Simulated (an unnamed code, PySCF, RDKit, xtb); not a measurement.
# C5H9ClO2: ranking a sample of isomers, part 3 of 3

Which of a sample of isomers of C5H9ClO2 is the most stable in the gas at 298.15 K, and what are its properties? The sample is small against all isomers, and the most stable one of this formula need not be in it.

xtb, the unnamed code and PySCF; isolated molecules. Earlier steps stand in the parts before.

## Step 16: The cation at the same geometry (PBE0/def2-SVPD)

input.yaml

```yaml
crystal:
  periodic: [false, false, false]
  atoms:
    - symbol: C
      position_ang: [-1.752253, -0.409946, -0.226152]
    - symbol: C
      position_ang: [-0.255647, -0.257702, 0.021368]
    - symbol: C
      position_ang: [0.172344, -0.854777, 1.357264]
    - symbol: C
      position_ang: [0.225225, 1.187546, -0.157235]
    - symbol: C
      position_ang: [-0.344984, 2.195003, 0.819161]
    - symbol: Cl
      position_ang: [0.616433, -1.211145, -1.306524]
    - symbol: O
      position_ang: [-1.127321, 1.981920, 1.713715]
    - symbol: O
      position_ang: [0.142621, 3.425094, 0.568584]
    - symbol: H
      position_ang: [-2.041073, -1.469649, -0.182258]
    - symbol: H
      position_ang: [-2.306012, 0.143818, 0.546018]
    - symbol: H
      position_ang: [-2.028361, -0.017944, -1.216181]
    - symbol: H
      position_ang: [1.261469, -0.777356, 1.491070]
    - symbol: H
      position_ang: [-0.106563, -1.916823, 1.408224]
    - symbol: H
      position_ang: [-0.328550, -0.313985, 2.173435]
    - symbol: H
      position_ang: [1.323062, 1.233979, -0.077325]
    - symbol: H
      position_ang: [-0.009148, 1.542015, -1.173694]
    - symbol: H
      position_ang: [-0.256787, 4.023602, 1.223441]
basis:
  gaussian:
    orbitals: def2-SVPD
total_charge: 1
magnetization:
  spin_polarized: true
  initial_magnetization: 1
hamiltonian:
  xc: pbe0
```

Command:

```sh
dft run input.yaml --threads 4 --pin off --max-ram 7830MiB --events-out events.jsonl --progress --plain --runs-dir runs
```

Output, cut to the lines that bear on the results:

```text
Warning: RAYON_NUM_THREADS=4 ignored (pool sized by the plan → 4); use --threads N
Functional definition: PBE0
  name "PBE0"
[...]
2077 factors; their error is unknown
[...]
mean field -21914.51585456 eV, -805.3436034628 hartree, gradient 9.9e-6 eV, S^2 0.755714; 5 other end points of the search recorded, 0 dependent functions left out
reference -21914.51590128 eV, -805.3436051795 hartree; 36, 35 occupied and 209, 210 virtual orbitals, 2077 factors
Total energy: -21914.51590128 eV, -805.3436051795 hartree
```

Run time: 69 s. Hardware: 4 threads of Arm Neoverse V1, shared host; peak memory 1.7 GiB.

Difference from the parent: 10.33 eV.

## Step 17: The anion at the same geometry (PBE0/def2-SVPD)

input.yaml

```yaml
crystal:
  periodic: [false, false, false]
  atoms:
    - {symbol: C, position_ang: [-1.752253, -0.409946, -0.226152]}
    - {symbol: C, position_ang: [-0.255647, -0.257702, 0.021368]}
    - {symbol: C, position_ang: [0.172344, -0.854777, 1.357264]}
    - {symbol: C, position_ang: [0.225225, 1.187546, -0.157235]}
    - {symbol: C, position_ang: [-0.344984, 2.195003, 0.819161]}
    - {symbol: Cl, position_ang: [0.616433, -1.211145, -1.306524]}
    - {symbol: O, position_ang: [-1.127321, 1.981920, 1.713715]}
    - {symbol: O, position_ang: [0.142621, 3.425094, 0.568584]}
    - {symbol: H, position_ang: [-2.041073, -1.469649, -0.182258]}
    - {symbol: H, position_ang: [-2.306012, 0.143818, 0.546018]}
    - {symbol: H, position_ang: [-2.028361, -0.017944, -1.216181]}
    - {symbol: H, position_ang: [1.261469, -0.777356, 1.491070]}
    - {symbol: H, position_ang: [-0.106563, -1.916823, 1.408224]}
    - {symbol: H, position_ang: [-0.328550, -0.313985, 2.173435]}
    - {symbol: H, position_ang: [1.323062, 1.233979, -0.077325]}
    - {symbol: H, position_ang: [-0.009148, 1.542015, -1.173694]}
    - {symbol: H, position_ang: [-0.256787, 4.023602, 1.223441]}
basis:
  gaussian:
    orbitals: def2-SVPD
total_charge: -1
magnetization:
  spin_polarized: true
  initial_magnetization: 1
hamiltonian:
  xc: {name: PBE0}
scf:
  lower_state_search: "off"
```

Command:

```sh
dft run input.yaml --threads 4 --pin off --max-ram 7830MiB --events-out events.jsonl --progress --plain --runs-dir runs
```

Output, cut to the lines that bear on the results:

```text
Warning: RAYON_NUM_THREADS=4 ignored (pool sized by the plan → 4); use --threads N
Functional definition: PBE0
  name "PBE0"
[...]
2077 factors; their error is unknown
[...]
mean field -21923.57972890 eV, -805.6766947009 hartree, gradient 4.3e-6 eV, S^2 0.750509; 0 other end points of the search recorded, 0 dependent functions left out
reference -21923.57977069 eV, -805.6766962369 hartree; 37, 36 occupied and 208, 209 virtual orbitals, 2077 factors
Total energy: -21923.57977069 eV, -805.6766962369 hartree
Checks for a lower state left out: stability, starts, cluster_reference, orbital_swaps, neighbouring_geometries, increment
```

Run time: 19 s. Hardware: 4 threads of Arm Neoverse V1, shared host; peak memory 1.2 GiB.

Parent less the species with the added electron: -1.27 eV. The extra electron isn't bound at this geometry, so the number measures the basis, not the molecule.

## Step 18: The triplet at the same geometry (PBE0/def2-SVPD)

input.yaml

```yaml
crystal:
  periodic: [false, false, false]
  atoms:
    - symbol: C
      position_ang: [-1.752253, -0.409946, -0.226152]
    - symbol: C
      position_ang: [-0.255647, -0.257702, 0.021368]
    - symbol: C
      position_ang: [0.172344, -0.854777, 1.357264]
    - symbol: C
      position_ang: [0.225225, 1.187546, -0.157235]
    - symbol: C
      position_ang: [-0.344984, 2.195003, 0.819161]
    - symbol: Cl
      position_ang: [0.616433, -1.211145, -1.306524]
    - symbol: O
      position_ang: [-1.127321, 1.981920, 1.713715]
    - symbol: O
      position_ang: [0.142621, 3.425094, 0.568584]
    - symbol: H
      position_ang: [-2.041073, -1.469649, -0.182258]
    - symbol: H
      position_ang: [-2.306012, 0.143818, 0.546018]
    - symbol: H
      position_ang: [-2.028361, -0.017944, -1.216181]
    - symbol: H
      position_ang: [1.261469, -0.777356, 1.491070]
    - symbol: H
      position_ang: [-0.106563, -1.916823, 1.408224]
    - symbol: H
      position_ang: [-0.328550, -0.313985, 2.173435]
    - symbol: H
      position_ang: [1.323062, 1.233979, -0.077325]
    - symbol: H
      position_ang: [-0.009148, 1.542015, -1.173694]
    - symbol: H
      position_ang: [-0.256787, 4.023602, 1.223441]
basis:
  gaussian:
    orbitals: def2-SVPD
hamiltonian:
  xc: pbe0
magnetization:
  spin_polarized: true
  initial_magnetization: 2
```

Command:

```sh
dft run input.yaml --threads 4 --pin off --max-ram 7830MiB --events-out events.jsonl --progress --plain --runs-dir runs
```

Output, cut to the lines that bear on the results:

```text
Warning: RAYON_NUM_THREADS=4 ignored (pool sized by the plan → 4); use --threads N
Functional definition: PBE0
  name "PBE0"
[...]
2077 factors; their error is unknown
[...]
mean field -21919.57459262 eV, -805.5295086576 hartree, gradient 3.2e-5 eV, S^2 2.006973; 2 other end points of the search recorded, 0 dependent functions left out
reference -21919.57463850 eV, -805.5295103436 hartree; 37, 35 occupied and 208, 210 virtual orbitals, 2077 factors
Total energy: -21919.57463850 eV, -805.5295103436 hartree
```

Wall time 16 s (4 threads of Arm Neoverse V1, shared host); peak memory 1.2 GiB.

It lies 5.27 eV above the singlet.

## Step 19: Summary of results

This closing draws on all 3 parts.

| quantity | value |
| --- | --- |
| lowest structure found | CC(C)(Cl)CC(=O)O, singlet |
| next finalist | CC(=O)O[C@H](C)CCl, singlet, 8.3 kcal/mol higher in G |
| share at equilibrium, among the finalists | 100.0 % |
| funnel | 50 starts, 49 minima at GFN2-xTB, 16 screening runs, 3 relaxed, 3 ranked |
| dipole moment (PBE0/def2-SVPD) | 1.78 D |
| HOMO energy (PBE0/def2-SVPD) | -8.43 eV |
| LUMO energy (PBE0/def2-SVPD) | -0.37 eV |
| HOMO–LUMO gap (PBE0/def2-SVPD) | 8.06 eV |
| lowest excitation (TD-PBE0/def2-SVPD) | 5.84 eV (f = 0.000) |
| strongest of the states computed, same level | 7.51 eV (f = 0.093) |
| lowest triplet excitation, same level, Tamm-Dancoff | 5.30 eV |
| vertical ionisation energy | 10.33 eV |
| vertical electron affinity | -1.27 eV (unbound: the value depends on the basis) |
| vertical triplet less singlet | +5.27 eV |

The lowest structure found is `CC(C)(Cl)CC(=O)O`. The margin of 8.3 kcal/mol over the next finalist is beyond the usual error of the last level; it says nothing of structures that weren't ranked. GFN2-xTB, r2SCAN-D4/def2-SVP, B3LYP-D3(BJ)/def2-SVP, HF/def2-SVP and MP2/def2-SVP already put its bonding pattern lowest among the structures in one piece; HF/STO-3G favours the singlet CO[C@@H]1C[C@@H](Cl)CO1 (c727a, not a finalist). 9 minima inside the window were never screened. The search is not exhaustive (a finite list of starts, one conformer a finalist), so a lower isomer can't be ruled out. Only 14 drawn patterns were tried, so whole families of isomers are missing, and the result ranks this sample alone.
